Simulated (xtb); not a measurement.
# SiH4SeSO (SMILES O[SiH](S)[SeH]) at GFN2-xTB

Wanted: a structure relaxation of SiH4SeSO. 

Program for the calculation: xtb 6.7.1.

## 1. The molecule

SiH4SeSO: 8 atoms, total charge 0, spin state singlet. SMILES: `O[SiH](S)[SeH]`. All atoms were displaced at random from a relaxed shape. The run starts from this shape.

Bond lengths: O1–Si2 1.555 Å, Si2–S3 2.127 Å, Si2–Se4 2.295 Å, O1–H5 0.937 Å, Si2–H6 1.393 Å, S3–H7 1.439 Å, Se4–H8 1.449 Å. Angles: O1–Si2–S3 103.0°, O1–Si2–Se4 105.2°, S3–Si2–Se4 113.2°, O1–Si2–H6 109.6°, S3–Si2–H6 112.1°, Se4–Si2–H6 112.9°, Si2–O1–H5 127.7°, Si2–S3–H7 93.9°, Si2–Se4–H8 95.3°.

## 2. A geometry optimisation at GFN2-xTB

Input file detailed.inp:

```
$chrg 0
$spin 0
$opt
   engine=lbfgs
$end
```

Input file mol.xyz:

```xyz
8

O     -0.48481000     1.42599000    -0.96504000
Si    -0.06999000     0.42470000     0.14952000
S      2.04906000     0.36448000    -0.02443000
Se    -1.08158000    -1.55638000    -0.41380000
H     -1.28508000     1.44278000    -1.45174000
H     -0.47948000     0.90933000     1.38909000
H      2.16419000    -0.90926000     0.63502000
H     -0.80331000    -2.21211000     0.84801000
```

The run is started by

```console
$ xtb mol.xyz -I detailed.inp --opt tight > run.log 2> xtb.err
```

The program printed:

```text
* xtb version 6.7.1
   ID    Z sym.   atoms
    1    8 O      1
    2   14 Si     2
    3   16 S      3
    4   34 Se     4
    5    1 H      5-8

           -------------------------------------------------
          |                Calculation Setup                |
           -------------------------------------------------

          program call               : xtb mol.xyz -I detailed.inp --opt tight
          coordinate file            : mol.xyz
          omp threads                :                     1

           -------------------------------------------------
          |                 G F N 2 - x T B                 |
           -------------------------------------------------

      * Hamiltonian:
        H0-scaling (s, p, d)           1.850000    2.230000    2.230000
        zeta-weighting                 0.500000
      * Dispersion:
        s8                             2.700000
        a1                             0.520000
        a2                             5.000000
        s9                             5.000000
      * Repulsion:
        kExp                           1.500000    1.000000
        rExp                           1.000000
      * Coulomb:
        alpha                          2.000000
        third order                    shell-resolved
        anisotropic                    true
        a3                             3.000000
        a5                             4.000000
        cn-shift                       1.200000
        cn-exp                         4.000000
        max-rad                        5.000000

          ...................................................
          :                      SETUP                      :
          :.................................................:
          :  # basis functions                  38          :
          :  # atomic orbitals                  35          :
          :  # shells                           15          :
          :  # electrons                        26          :
          :  max. iterations                   250          :
          :  Hamiltonian                  GFN2-xTB          :
          :  restarted?                      false          :
          :  GBSA solvation                  false          :
          :  PC potential                    false          :
          :  electronic temp.          300.0000000     K    :
          :  accuracy                    1.0000000          :
          :  -> integral cutoff          0.2500000E+02      :
          :  -> integral neglect         0.1000000E-07      :
          :  -> SCF convergence          0.1000000E-05 Eh   :
          :  -> wf. convergence          0.1000000E-03 e    :
          :  Broyden damping             0.4000000          :
          :  net charge                          0          :
          :  unpaired electrons                  0          :
          ...................................................

 iter      E             dE          RMSdq      gap      omega  full diag
   1    -14.3191930 -0.143192E+02  0.960E+00    4.85       0.0  T
   2    -14.3945478 -0.753548E-01  0.458E+00    3.90       1.0  T
   3    -14.4031870 -0.863918E-02  0.339E+00    4.30       1.0  T
[... 9 lines of this table left out ...]
  13    -14.4235830  0.778151E-10  0.315E-04    3.99     112.1  T

   *** convergence criteria satisfied after 13 iterations ***

         #    Occupation            Energy/Eh            Energy/eV
      -------------------------------------------------------------
         1        2.0000           -0.8127376             -22.1157
       ...           ...                  ...                  ...
         7        2.0000           -0.5152377             -14.0203
         8        2.0000           -0.4906542             -13.3514
         9        2.0000           -0.4821803             -13.1208
[... 8 lines of this table left out ...]
        18                         -0.1471113              -4.0031
       ...                                ...                  ...
        35                          1.2084897              32.8847
      -------------------------------------------------------------
                  HL-Gap            0.1465779 Eh            3.9886 eV
             Fermi-level           -0.3145961 Eh           -8.5606 eV

 SCC (total)                   0 d,  0 h,  0 min,  0.054 sec
 SCC setup                      ...        0 min,  0.000 sec (  0.365%)
 Dispersion                     ...        0 min,  0.000 sec (  0.127%)
 classical contributions        ...        0 min,  0.000 sec (  0.051%)
 integral evaluation            ...        0 min,  0.032 sec ( 59.209%)
 iterations                     ...        0 min,  0.012 sec ( 21.588%)
 molecular gradient             ...        0 min,  0.010 sec ( 18.160%)
 printout                       ...        0 min,  0.000 sec (  0.437%)

[... 25 lines left out ...]
          :   energy convergence        0.1000000E-05 Eh    :
[... 46 lines left out ...]
   gradient norm :     0.0154533 Eh/a0  converged?    E=F G=F D=F
[... 46 lines left out ...]
 * total energy  :   -14.3466394 Eh     change       -0.4619609E-04 Eh
[... 34 lines left out ...]
   gradient norm :     0.0032388 Eh/a0  converged?    E=F G=F D=F
[... 50 lines left out ...]
 * total energy  :   -14.3467464 Eh     change       -0.6524789E-05 Eh
[... 33 lines left out ...]
   gradient norm :     0.0018919 Eh/a0  converged?    E=F G=F D=F
[... 48 lines left out ...]
 * total energy  :   -14.3468041 Eh     change       -0.1117671E-04 Eh
[... 36 lines left out ...]
   gradient norm :     0.0007617 Eh/a0  converged?    E=F G=T D=F
[... 48 lines left out ...]
 * total energy  :   -14.3468432 Eh     change       -0.1340438E-04 Eh
[... 42 lines left out ...]
   gradient norm :     0.0044952 Eh/a0  converged?    E=F G=F D=F
[... 46 lines left out ...]
 * total energy  :   -14.3469419 Eh     change       -0.2558810E-04 Eh
[... 32 lines left out ...]
   gradient norm :     0.0039611 Eh/a0  converged?    E=F G=F D=F
[... 46 lines left out ...]
 * total energy  :   -14.3470734 Eh     change       -0.2454223E-04 Eh
[... 32 lines left out ...]
   gradient norm :     0.0015492 Eh/a0  converged?    E=F G=F D=F
[... 46 lines left out ...]
 * total energy  :   -14.3472436 Eh     change       -0.2014881E-03 Eh
[... 32 lines left out ...]
   gradient norm :     0.0600801 Eh/a0  converged?    E=F G=F D=F
[... 48 lines left out ...]
 * total energy  :   -14.3460657 Eh     change        0.1253364E-02 Eh
[... 32 lines left out ...]
   gradient norm :     0.0052725 Eh/a0  converged?    E=F G=F D=F
[... 56 lines left out ...]
 * total energy  :   -14.3474764 Eh     change       -0.3518582E-04 Eh
[... 32 lines left out ...]
   gradient norm :     0.0023247 Eh/a0  converged?    E=F G=F D=F
[... 48 lines left out ...]
 * total energy  :   -14.3476886 Eh     change       -0.4605248E-04 Eh
[... 32 lines left out ...]
   gradient norm :     0.0036628 Eh/a0  converged?    E=F G=F D=F
[... 48 lines left out ...]
 * total energy  :   -14.3477884 Eh     change        0.7687108E-05 Eh
[... 32 lines left out ...]
   gradient norm :     0.0013044 Eh/a0  converged?    E=F G=F D=F
[... 48 lines left out ...]
 * total energy  :   -14.3478730 Eh     change       -0.7581443E-05 Eh
[... 32 lines left out ...]
   gradient norm :     0.0015223 Eh/a0  converged?    E=F G=F D=F
[... 46 lines left out ...]
 * total energy  :   -14.3459496 Eh     change        0.2431913E-04 Eh
[... 32 lines left out ...]
   gradient norm :     0.0074885 Eh/a0  converged?    E=F G=F D=F
[... 56 lines left out ...]
 * total energy  :   -14.3479232 Eh     change       -0.4281830E-05 Eh
[... 36 lines left out ...]
   gradient norm :     0.0003064 Eh/a0  converged?    E=F G=T D=F
[... 49 lines left out ...]
 * total energy  :   -14.3479315 Eh     change        0.3984729E-06 Eh
[... 36 lines left out ...]
   gradient norm :     0.0005489 Eh/a0  converged?    E=F G=T D=F
[... 48 lines left out ...]
 * total energy  :   -14.3479761 Eh     change       -0.1208816E-04 Eh
[... 32 lines left out ...]
   gradient norm :     0.0054500 Eh/a0  converged?    E=F G=F D=F
[... 52 lines left out ...]
 * total energy  :   -14.3480098 Eh     change       -0.4465579E-05 Eh
[... 32 lines left out ...]
   gradient norm :     0.0063533 Eh/a0  converged?    E=F G=F D=F
[... 47 lines left out ...]
 * total energy  :   -14.3476715 Eh     change        0.3736558E-03 Eh
[... 34 lines left out ...]
   gradient norm :     0.0028774 Eh/a0  converged?    E=F G=F D=F
[... 48 lines left out ...]
 * total energy  :   -14.3480899 Eh     change       -0.1158287E-04 Eh
[... 42 lines left out ...]
   gradient norm :     0.0004152 Eh/a0  converged?    E=F G=T D=F
[... 46 lines left out ...]
 * total energy  :   -14.3481193 Eh     change       -0.8678997E-05 Eh
[... 34 lines left out ...]
   gradient norm :     0.0014648 Eh/a0  converged?    E=F G=F D=F
[... 46 lines left out ...]
 * total energy  :   -14.3481406 Eh     change       -0.3564577E-05 Eh
[... 22 lines left out ...]
 total energy gain   :        -0.0106072 Eh       -6.6561 kcal/mol
[... 81 lines left out ...]
   *** convergence criteria satisfied after 3 iterations ***
[... 16 lines left out ...]
 SCC (total)                   0 d,  0 h,  0 min,  0.009 sec
 SCC setup                      ...        0 min,  0.000 sec (  1.376%)
 Dispersion                     ...        0 min,  0.000 sec (  0.461%)
 classical contributions        ...        0 min,  0.000 sec (  0.161%)
 integral evaluation            ...        0 min,  0.002 sec ( 23.683%)
 iterations                     ...        0 min,  0.002 sec ( 24.140%)
 molecular gradient             ...        0 min,  0.004 sec ( 46.885%)
 printout                       ...        0 min,  0.000 sec (  2.806%)

         :::::::::::::::::::::::::::::::::::::::::::::::::::::
         ::                     SUMMARY                     ::
         :::::::::::::::::::::::::::::::::::::::::::::::::::::
         :: total energy             -14.348141123648 Eh    ::
         :: gradient norm              0.000448803773 Eh/a0 ::
         :: HOMO-LUMO gap              4.273579741934 eV    ::
         ::.................................................::
         :: SCC energy               -14.421107146783 Eh    ::
         :: -> isotropic ES            0.047997150236 Eh    ::
         :: -> anisotropic ES          0.001177428658 Eh    ::
         :: -> anisotropic XC         -0.000171627256 Eh    ::
         :: -> dispersion             -0.005818403008 Eh    ::
         :: repulsion energy           0.072966023135 Eh    ::
         :: add. restraining           0.000000000000 Eh    ::
         :: total charge               0.000000000000 e     ::
         :::::::::::::::::::::::::::::::::::::::::::::::::::::

           -------------------------------------------------
          |                Property Printout                |
           -------------------------------------------------

    * Orbital Energies and Occupations

         #    Occupation            Energy/Eh            Energy/eV
      -------------------------------------------------------------
         1        2.0000           -0.8077574             -21.9802
         2        2.0000           -0.7430794             -20.2202
         3        2.0000           -0.7175680             -19.5260
[... 20 lines of this table left out ...]
        24                         -0.0078278              -0.2130
       ...                                ...                  ...
        35                          1.2025226              32.7223
      -------------------------------------------------------------
                  HL-Gap            0.1570512 Eh            4.2736 eV
             Fermi-level           -0.3106706 Eh           -8.4538 eV

     #   Z          covCN         q      C6AA      α(0)
     1   8 O        1.576    -0.452    21.933     6.320
     2  14 Si       3.441     0.577   101.582    19.670
     3  16 S        1.799    -0.362   156.911    21.084
[... 4 lines of this table left out ...]
     8   1 H        0.926     0.159     1.329     1.803

 Mol. C6AA /au·bohr⁶  :       2287.527905
 Mol. C8AA /au·bohr⁸  :     117626.236884
 Mol. α(0) /au        :         82.419772

Wiberg/Mayer (AO) data.
largest (>0.10) Wiberg bond orders for each atom

 ---------------------------------------------------------------------------
     #   Z sym  total        # sym  WBO       # sym  WBO       # sym  WBO
 ---------------------------------------------------------------------------
     1   8 O    2.220 --     2 Si   1.230     5 H    0.878
     2  14 Si   4.002 --     1 O    1.230     3 S    0.966     4 Se   0.927
                             6 H    0.842
     3  16 S    2.075 --     2 Si   0.966     7 H    0.957
     4  34 Se   2.040 --     8 H    0.958     2 Si   0.927
     5   1 H    0.899 --     1 O    0.878
     6   1 H    0.999 --     2 Si   0.842
     7   1 H    0.971 --     3 S    0.957
     8   1 H    0.975 --     4 Se   0.958
 ---------------------------------------------------------------------------

Topologies differ in total number of bonds
Writing topology from bond orders to xtbtopo.mol

molecular dipole:
                 x           y           z       tot (Debye)
 q only:       -0.243       0.782      -0.035
   full:       -0.287       1.071      -0.236       2.881
molecular quadrupole (traceless):
                xx          xy          yy          xz          yz          zz
 q only:       -3.627      -2.026       0.707      -1.210      -2.230       2.920
  q+dip:       -6.004      -3.100       0.739      -2.156      -2.022       5.265
   full:       -4.957      -2.490       0.839      -1.252      -3.926       4.118

           -------------------------------------------------
          |                Geometry Summary                 |
           -------------------------------------------------

      molecular mass/u    :      159.1408426
   center of mass at/Å    :       -0.4409462      -0.6708089       0.0631650
  moments of inertia/u·Å² :        0.1131660E+03   0.3710115E+03   0.4571861E+03
rotational constants/cm⁻¹ :        0.1489638E+00   0.4543696E-01   0.3687258E-01

 * 6 selected distances

     #   Z          #   Z                                           value/Å
     1   8 O        2  14 Si                                      1.6164414
     2  14 Si       3  16 S                                       2.1427782 (max)
     1   8 O        5   1 H                                       0.9538364 (min)
     2  14 Si       6   1 H                                       1.4548583
     3  16 S        7   1 H                                       1.3211040
     4  34 Se       8   1 H                                       1.4295917

 * 6 distinct bonds (by element types)

   Z      Z             #   av. dist./Å        max./Å        min./Å
   1 H    8 O           1     0.9538364     0.9538364     0.9538364
   1 H   14 Si          1     1.4548583     1.4548583     1.4548583
   8 O   14 Si          1     1.6164414     1.6164414     1.6164414
   1 H   16 S           1     1.3211040     1.3211040     1.3211040
  14 Si  16 S           1     2.1427782     2.1427782     2.1427782
   1 H   34 Se          1     1.4295917     1.4295917     1.4295917

optimized geometry written to: xtbopt.xyz

           -------------------------------------------------
          | TOTAL ENERGY              -14.348141123648 Eh   |
          | GRADIENT NORM               0.000448803773 Eh/α |
          | HOMO-LUMO GAP               4.273579741934 eV   |
           -------------------------------------------------

------------------------------------------------------------------------
------------------------------------------------------------------------
 total:
 * wall-time:     0 d,  0 h,  0 min,  1.567 sec
 *  cpu-time:     0 d,  0 h,  0 min,  1.460 sec
 * ratio c/w:     0.932 speedup
 SCF:
 * wall-time:     0 d,  0 h,  0 min,  0.054 sec
 *  cpu-time:     0 d,  0 h,  0 min,  0.020 sec
 * ratio c/w:     0.374 speedup
 ANC optimizer:
 * wall-time:     0 d,  0 h,  0 min,  1.483 sec
 *  cpu-time:     0 d,  0 h,  0 min,  1.415 sec
 * ratio c/w:     0.954 speedup
```

Standard error:

```text
normal termination of xtb
```

It also wrote xtbopt.xyz:

```text
8
 energy: -14.348141123648 gnorm: 0.000448803773 xtb: 6.7.1
O           -0.12224251066354        1.09684277448177       -1.10874924915307
Si          -0.13690415047683        0.24431324875807        0.26451718280542
S            1.89518363875934       -0.37527259091280        0.54421411552667
Se          -1.58432646831065       -1.51434697156820        0.03132402522616
H           -0.90598431474514        1.22370001064450       -1.63738875677521
H           -0.55616424188678        1.06927835197689        1.38713282635454
H            2.38050777613391        0.49163775658048       -0.32655708230526
H           -0.96094362207783       -2.34672647199081        1.01227772505525
```

Wall time 1.7 s (1 thread of Intel Xeon at 2.50GHz (Skylake/Cascade Lake), shared host).

Steps, from the record of the run:

```tsv
step	energy from the first frame kept (eV)
0	0.0000
5	-0.2478
10	-0.2507
15	-0.2523
20	-0.2533
25	-0.2560
30	-0.2596
35	-0.2642
40	-0.2322
45	-0.2705
50	-0.2763
55	-0.2790
60	-0.2813
65	-0.2290
70	-0.2827
75	-0.2829
80	-0.2841
85	-0.2851
90	-0.2759
95	-0.2872
100	-0.2880
105	-0.2886
107	-0.2886
```

After the run. Bond lengths: O1–Si2 1.616 Å, Si2–S3 2.143 Å, Si2–Se4 2.290 Å, O1–H5 0.954 Å, Si2–H6 1.455 Å, S3–H7 1.321 Å, Se4–H8 1.430 Å. Angles: O1–Si2–S3 104.8°, O1–Si2–Se4 108.9°, S3–Si2–Se4 113.0°, O1–Si2–H6 111.0°, S3–Si2–H6 109.7°, Se4–Si2–H6 109.4°, Si2–O1–H5 122.2°, Si2–S3–H7 94.2°, Si2–Se4–H8 95.8°.

## 3. Outcome

At GFN2-xTB:

```
                      quantity          value
       total energy at the end   -14.34814 Eh
                 dipole moment         2.88 D
                   HOMO energy      -10.59 eV
                   LUMO energy       -6.32 eV
                 HOMO–LUMO gap        4.27 eV
             dispersion energy  -15.28 kJ/mol
mean polarisability (D4 model)     82.4 bohr³
```

**Reading.** At the final geometry: Bond lengths: O1–Si2 1.616 Å, Si2–S3 2.143 Å, Si2–Se4 2.290 Å, O1–H5 0.954 Å, Si2–H6 1.455 Å, S3–H7 1.321 Å, Se4–H8 1.430 Å. Angles: O1–Si2–S3 104.8°, O1–Si2–Se4 108.9°, S3–Si2–Se4 113.0°, O1–Si2–H6 111.0°, S3–Si2–H6 109.7°, Se4–Si2–H6 109.4°, Si2–O1–H5 122.2°, Si2–S3–H7 94.2°, Si2–Se4–H8 95.8°. The optimisation took 107 steps and changed the energy by -0.289 eV.
